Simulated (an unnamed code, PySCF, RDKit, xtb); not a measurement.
# C2H3Au: a search for the lowest isomer, part 2 of 2

Only the formula C2H3Au is given. Aim: find the structure of lowest free energy at 1000 K, then its properties.

xtb, the unnamed code and PySCF; isolated molecules.

### 13 Frequencies after a tight-binding relaxation (GFN2-xTB)

start.xyz

```xyz
6
c866a
C     -1.001014    -0.998771     1.298136
C     -0.100850    -1.706373     0.618193
Au     1.487297    -2.564391     1.413690
H     -0.943659    -0.824582     2.375398
H     -1.855805    -0.556321     0.771045
H     -0.185289    -1.864126    -0.463428
```

Run with:

```bash
$ xtb start.xyz --gfn 2 --ohess tight
```

What it wrote, shortened:

```text
* xtb version 6.7.1
[...]
          :  # basis functions                  21          :
[...]
          :  # electrons                        22          :
[...]
          :  Hamiltonian                  GFN2-xTB          :
[...]
          :  net charge                          0          :
          :  unpaired electrons                  0          :
[...]
   *** convergence criteria satisfied after 10 iterations ***
[...]
   *** GEOMETRY OPTIMIZATION CONVERGED AFTER 5 ITERATIONS ***
[...]
   *** convergence criteria satisfied after 3 iterations ***
[...]
         ::                     SUMMARY                     ::
         :::::::::::::::::::::::::::::::::::::::::::::::::::::
         :: total energy              -9.601575883325 Eh    ::
         :: gradient norm              0.000040597873 Eh/a0 ::
         :: HOMO-LUMO gap              4.247843302863 eV    ::
         ::.................................................::
         :: SCC energy                -9.714029737856 Eh    ::
         :: -> isotropic ES            0.006397522776 Eh    ::
         :: -> anisotropic ES          0.003527082343 Eh    ::
         :: -> anisotropic XC          0.006166551955 Eh    ::
         :: -> dispersion             -0.002902065898 Eh    ::
         :: repulsion energy           0.112453854531 Eh    ::
         :: add. restraining           0.000000000000 Eh    ::
         :: total charge               0.000000000000 e     ::
         :::::::::::::::::::::::::::::::::::::::::::::::::::::
[...]
        11        2.0000           -0.3542137              -9.6386 (HOMO)
        12                         -0.1981083              -5.3908 (LUMO)
[...]
     #   Z          covCN         q      C6AA      α(0)
     1   6          2.851    -0.087    30.178     9.004
     2   6          2.868    -0.119    31.004     9.127
     3  79          0.981     0.150   282.633    32.211
     4   1          0.926     0.019     2.743     2.590
     5   1          0.925     0.023     2.684     2.562
     6   1          0.925     0.013     2.847     2.639
[...]
          | TOTAL ENERGY               -9.601575883325 Eh   |
          | TOTAL ENTHALPY             -9.556350944991 Eh   |
          | TOTAL FREE ENERGY          -9.589361110530 Eh   |
          | GRADIENT NORM               0.000040596412 Eh/α |
[...]
```

### 14 Electronic excitations (TD-CAM-B3LYP/def2-SVPD)

An in-house driver calls PySCF's response routines at TD-CAM-B3LYP/def2-SVPD; it has no typed input.

What it wrote:

```text
coarse grid: 26712 points
cycle   1  E = -212.5436649801  dE = -1.072e+01  |g| = 1.852e+00  |ddm| = 1.463e+01
cycle   2  E = -189.4443734606  dE =  2.310e+01  |g| = 6.314e+00  |ddm| = 1.601e+02
cycle   3  E = -213.3485588562  dE = -2.390e+01  |g| = 7.220e-01  |ddm| = 1.607e+02
cycle   4  E = -213.4567592102  dE = -1.082e-01  |g| = 6.734e-01  |ddm| = 2.853e+00
cycle   5  E = -213.5478842756  dE = -9.113e-02  |g| = 9.629e-02  |ddm| = 1.201e+00
cycle   6  E = -213.5497522401  dE = -1.868e-03  |g| = 6.802e-02  |ddm| = 2.571e-01
cycle   7  E = -213.5508965460  dE = -1.144e-03  |g| = 1.334e-02  |ddm| = 1.256e-01
cycle   8  E = -213.5509854589  dE = -8.891e-05  |g| = 4.021e-03  |ddm| = 6.195e-02
cycle   9  E = -213.5509926328  dE = -7.174e-06  |g| = 1.536e-03  |ddm| = 1.379e-02
final grid: 54128 points
cycle  10  E = -213.5509696694  dE = -1.383e-06  |g| = 1.423e-03  |ddm| = 7.571e-03
cycle  11  E = -213.5509697447  dE = -7.530e-08  |g| = 1.899e-03  |ddm| = 5.784e-03
cycle  12  E = -213.5509704902  dE = -7.456e-07  |g| = 2.502e-04  |ddm| = 3.239e-03
cycle  13  E = -213.5509705484  dE = -5.817e-08  |g| = 2.002e-04  |ddm| = 1.097e-03
cycle  14  E = -213.5509705886  dE = -4.019e-08  |g| = 2.853e-05  |ddm| = 1.602e-03
cycle  15  E = -213.5509705889  dE = -2.635e-10  |g| = 7.489e-06  |ddm| = 7.318e-05
converged SCF energy = -213.5509705889

Static polarisability (au): isotropic 60.948, principal 44.892 52.015 85.937

Singlet excitations
state   eV       nm        f      main configurations
  1   3.4197    362.6   0.09489   H->L 0.94
  2   3.8487    322.1   0.00390   H-1->L 0.89
  3   4.1242    300.6   0.00000   H-2->L 0.98
  4   4.1395    299.5   0.00018   H-3->L 0.96
  5   4.6296    267.8   0.00372   H-4->L 0.96
  6   5.5567    223.1   0.05834   H->L+1 0.81, H-5->L 0.10
  7   6.0295    205.6   0.01038   H-5->L 0.78, H->L+1 0.09
  8   6.1811    200.6   0.06348   H->L+2 0.53, H-1->L+1 0.33

Triplet excitations (Tamm-Dancoff, eV): 2.7221 3.4281 3.9313
```

The roots found:

| excited state | energy (eV) | strength |
| --- | --- | --- |
| 1 | 3.420 | 0.0949 |
| 2 | 3.849 | 0.0039 |
| 3 | 4.124 | 0.0000 |
| 4 | 4.139 | 0.0002 |
| 5 | 4.630 | 0.0037 |
| 6 | 5.557 | 0.0583 |
| 7 | 6.029 | 0.0104 |
| 8 | 6.181 | 0.0635 |

### 15 The cation at the same geometry (PBE0/def2-TZVPD)

input.yaml

```yaml
crystal:
  periodic: [false, false, false]
  atoms:
    - {symbol: C, position_ang: [-1.001014, -0.998771, 1.298136]}
    - {symbol: C, position_ang: [-0.100850, -1.706373, 0.618193]}
    - {symbol: Au, position_ang: [1.487297, -2.564391, 1.413690]}
    - {symbol: H, position_ang: [-0.943659, -0.824582, 2.375398]}
    - {symbol: H, position_ang: [-1.855805, -0.556321, 0.771045]}
    - {symbol: H, position_ang: [-0.185289, -1.864126, -0.463428]}
basis:
  gaussian: {orbitals: def2-TZVPD}
total_charge: 1
magnetization: {spin_polarized: true, initial_magnetization: 1}
hamiltonian: {xc: pbe0}
```

Run with:

```bash
$ dft run input.yaml --threads 1 --pin off --max-ram 2610MiB --events-out events.jsonl --progress --plain --runs-dir runs
```

What it wrote:

```text
Warning: RAYON_NUM_THREADS=1 ignored (pool sized by the plan → 1); use --threads N
[... 2 set-up lines as earlier in the session ...]
  parameter a = 0.25
  parameter kappa = 0.804
  parameter beta = 0.06672455060314922
  exchange = (1 - a)*pbe_x(kappa = kappa, mu = beta*pi^2/3) + a*exact_x
  correlation = pbe_c(beta = beta)
912 factors; their error is unknown
mean field evaluation 1: about -5792.9680 eV, gradient 4.9e1 eV
mean field evaluation 2: about -5757.2027 eV, gradient 9.0e1 eV
mean field evaluation 4: about -5803.7925 eV, gradient 6.9e0 eV
mean field evaluation 8: about -5803.9658 eV, gradient 1.5e-1 eV
mean field evaluation 16: about -5804.0005 eV, gradient 1.9e-3 eV
mean field evaluation 32: about -5803.9916 eV, gradient 5.6e-1 eV
mean field -5804.00051000 eV, -213.2930846495 hartree, gradient 9.1e-6 eV, S^2 0.754522; 1 other end points of the search recorded, 0 dependent functions left out
reference -5804.00054370 eV, -213.2930858880 hartree; 17, 16 occupied and 127, 128 virtual orbitals, 912 factors
Total energy: -5804.00054370 eV, -213.2930858880 hartree
```

Run time: 19 s. Hardware: 1 thread of Arm Neoverse V1, shared host.

Difference from the parent: 9.31 eV.

### 16 The anion at the same geometry (PBE0/def2-TZVPD)

input.yaml, as its differences from that of step 15:

```diff
@@ -10,5 +10,11 @@
 basis:
-  gaussian: {orbitals: def2-TZVPD}
-total_charge: 1
-magnetization: {spin_polarized: true, initial_magnetization: 1}
-hamiltonian: {xc: pbe0}
+  gaussian:
+    orbitals: def2-TZVPD
+total_charge: -1
+magnetization:
+  spin_polarized: true
+  initial_magnetization: 1
+hamiltonian:
+  xc: {name: PBE0}
+scf:
+  lower_state_search: off
```

Run with:

```bash
$ dft run input.yaml --threads 1 --pin off --max-ram 2610MiB --events-out events.jsonl --progress --plain --runs-dir runs
```

What it wrote, shortened:

```text
Warning: RAYON_NUM_THREADS=1 ignored (pool sized by the plan → 1); use --threads N
[... 2 set-up lines as earlier in the session ...]
[...]
912 factors; their error is unknown
[...]
mean field -5813.81954538 eV, -213.6539275441 hartree, gradient 3.5e-6 eV, S^2 0.755765; 0 other end points of the search recorded, 0 dependent functions left out
reference -5813.81957901 eV, -213.6539287801 hartree; 18, 17 occupied and 126, 127 virtual orbitals, 912 factors
Total energy: -5813.81957901 eV, -213.6539287801 hartree
Checks for a lower state left out: stability, starts, cluster_reference, orbital_swaps, neighbouring_geometries, increment
```

Run time: 5.1 s. Hardware: 1 thread of Arm Neoverse V1, shared host.

Parent less the species with the added electron: 0.51 eV.

### 17 The triplet at the same geometry (PBE0/def2-TZVPD)

input.yaml, as its differences from that of step 16:

```diff
@@ -1 +1,4 @@
+basis:
+  gaussian:
+    orbitals: def2-TZVPD
 crystal:
@@ -9,12 +12,6 @@
     - {symbol: H, position_ang: [-0.185289, -1.864126, -0.463428]}
-basis:
-  gaussian:
-    orbitals: def2-TZVPD
-total_charge: -1
 magnetization:
   spin_polarized: true
-  initial_magnetization: 1
+  initial_magnetization: 2
 hamiltonian:
-  xc: {name: PBE0}
-scf:
-  lower_state_search: off
+  xc: pbe0
```

Run with:

```bash
$ dft run input.yaml --threads 1 --pin off --max-ram 2610MiB --events-out events.jsonl --progress --plain --runs-dir runs
```

What it wrote, shortened:

```text
Warning: RAYON_NUM_THREADS=1 ignored (pool sized by the plan → 1); use --threads N
[... 7 set-up lines as earlier in the session ...]
912 factors; their error is unknown
mean field evaluation 1: about -5792.0436 eV, gradient 5.5e1 eV
mean field evaluation 2: about -5621.3967 eV, gradient 1.5e2 eV
mean field evaluation 4: about -5810.1838 eV, gradient 7.1e0 eV
mean field evaluation 8: about -5810.4002 eV, gradient 1.8e-1 eV
mean field evaluation 16: about -5810.4344 eV, gradient 2.3e-3 eV
mean field evaluation 32: about -5807.7716 eV, gradient 6.1e0 eV
mean field -5810.43439414 eV, -213.5295255307 hartree, gradient 1.4e-5 eV, S^2 2.009620; 5 other end points of the search recorded, 0 dependent functions left out
reference -5810.43442615 eV, -213.5295267072 hartree; 18, 16 occupied and 126, 128 virtual orbitals, 912 factors
Total energy: -5810.43442615 eV, -213.5295267072 hartree
```

Run time: 29 s. Hardware: 1 thread of Arm Neoverse V1, shared host.

It lies 2.87 eV above the singlet.

### 18 Stability of the closed-shell solution (PBE0/def2-SVP)

run.py

```python
from pyscf import gto, dft

molecule = gto.Mole()
molecule.atom = '''
C     -1.001014    -0.998771     1.298136
C     -0.100850    -1.706373     0.618193
Au     1.487297    -2.564391     1.413690
H     -0.943659    -0.824582     2.375398
H     -1.855805    -0.556321     0.771045
H     -0.185289    -1.864126    -0.463428
'''
molecule.basis = 'def2-svp'
molecule.spin = 0
molecule.ecp = {'Au': 'def2-svp'}
molecule.verbose = 3
molecule.charge = 0
molecule.max_memory = 1860
molecule.build()

calc0 = dft.RKS(molecule, xc='pbe0')
calc0 = calc0.density_fit(auxbasis='def2-universal-jkfit')
calc0.grids.level = 3
calc0.max_cycle = 100
calc0.kernel()
if not calc0.converged:
    calc0 = calc0.newton().run(calc0.mo_coeff, calc0.mo_occ)

etot = calc0.e_tot
print(f'total energy: {etot:.8f} hartree')
mo_i, mo_e, stable_i, stable_e = calc0.stability(internal=True, external=True, return_status=True)
print('stable: internal', stable_i, 'external', stable_e)
```

Run with:

```bash
$ OMP_NUM_THREADS=1 python run.py
```

What it wrote:

```text
converged SCF energy = -213.54327834409
total energy: -213.54327834 hartree
<class 'pyscf.df.df_jk.DFRKS'> wavefunction is stable in the internal stability analysis
<class 'pyscf.df.df_jk.DFRKS'> wavefunction is stable in the real -> complex stability analysis
<class 'pyscf.df.df_jk.DFRKS'> wavefunction is stable in the RHF/RKS -> UHF/UKS stability analysis
stable: internal True external True
```

### 19 Summary of results

The summary covers parts 1 to 2.

| quantity | value |
| --- | --- |
| lowest structure found | C=[CH][Au], singlet, Cs |
| next finalist | [CH]1[CH][AuH]1 ‡, singlet, 10.2 kcal/mol higher in G |
| share at equilibrium, among the finalists | 99.4 % |
| funnel | 12 starts, 7 minima at GFN2-xTB, 7 screening runs, 3 relaxed, 3 ranked |
| harmonic wavenumbers, lowest and highest (PBE0-D3(BJ)/def2-SVP) | 284 and 3252 cm⁻¹ |
| rotational constants, same geometry | 1.831, 0.1094, 0.1032 cm⁻¹ |
| dipole moment (PBE0/def2-TZVPD) | 0.67 D |
| HOMO energy (PBE0/def2-TZVPD) | -7.10 eV |
| LUMO energy (PBE0/def2-TZVPD) | -2.19 eV |
| HOMO–LUMO gap (PBE0/def2-TZVPD) | 4.91 eV |
| lowest excitation (TD-CAM-B3LYP/def2-SVPD) | 3.42 eV (f = 0.095) |
| lowest triplet excitation, same level, Tamm-Dancoff | 2.72 eV |
| vertical ionisation energy | 9.31 eV |
| vertical electron affinity | 0.51 eV |
| vertical triplet less singlet | +2.87 eV |

**Reading.** The lowest structure found is `C=[CH][Au]`. The margin of 10.2 kcal/mol over the next finalist is beyond the usual error of the last level; it says nothing of structures that weren't ranked. GFN2-xTB, r2SCAN-D4/def2-SVP, PBE0-D3(BJ)/def2-SVP, HF/def2-TZVPP and MP2/def2-TZVPP already put its bonding pattern lowest among the structures in one piece. A large T1 diagnostic among the finalists warns that one reference determinant may not suffice. It concerns: the winner; the finalist [CH2][C][AuH] ‡ (singlet). Spin-orbit coupling, which matters for elements this heavy, is left out. The search is not exhaustive (a finite list of starts, one conformer a finalist), so a lower isomer can't be ruled out. Patterns outside the rules of the enumeration were met only by chance. The lowest isomer need not be the one that is made and kept in a bottle, which depends on barriers.

‡ marks the bonded skeleton alone, with all bonds drawn single: no Lewis structure was assigned that passes a check against the bond lengths.
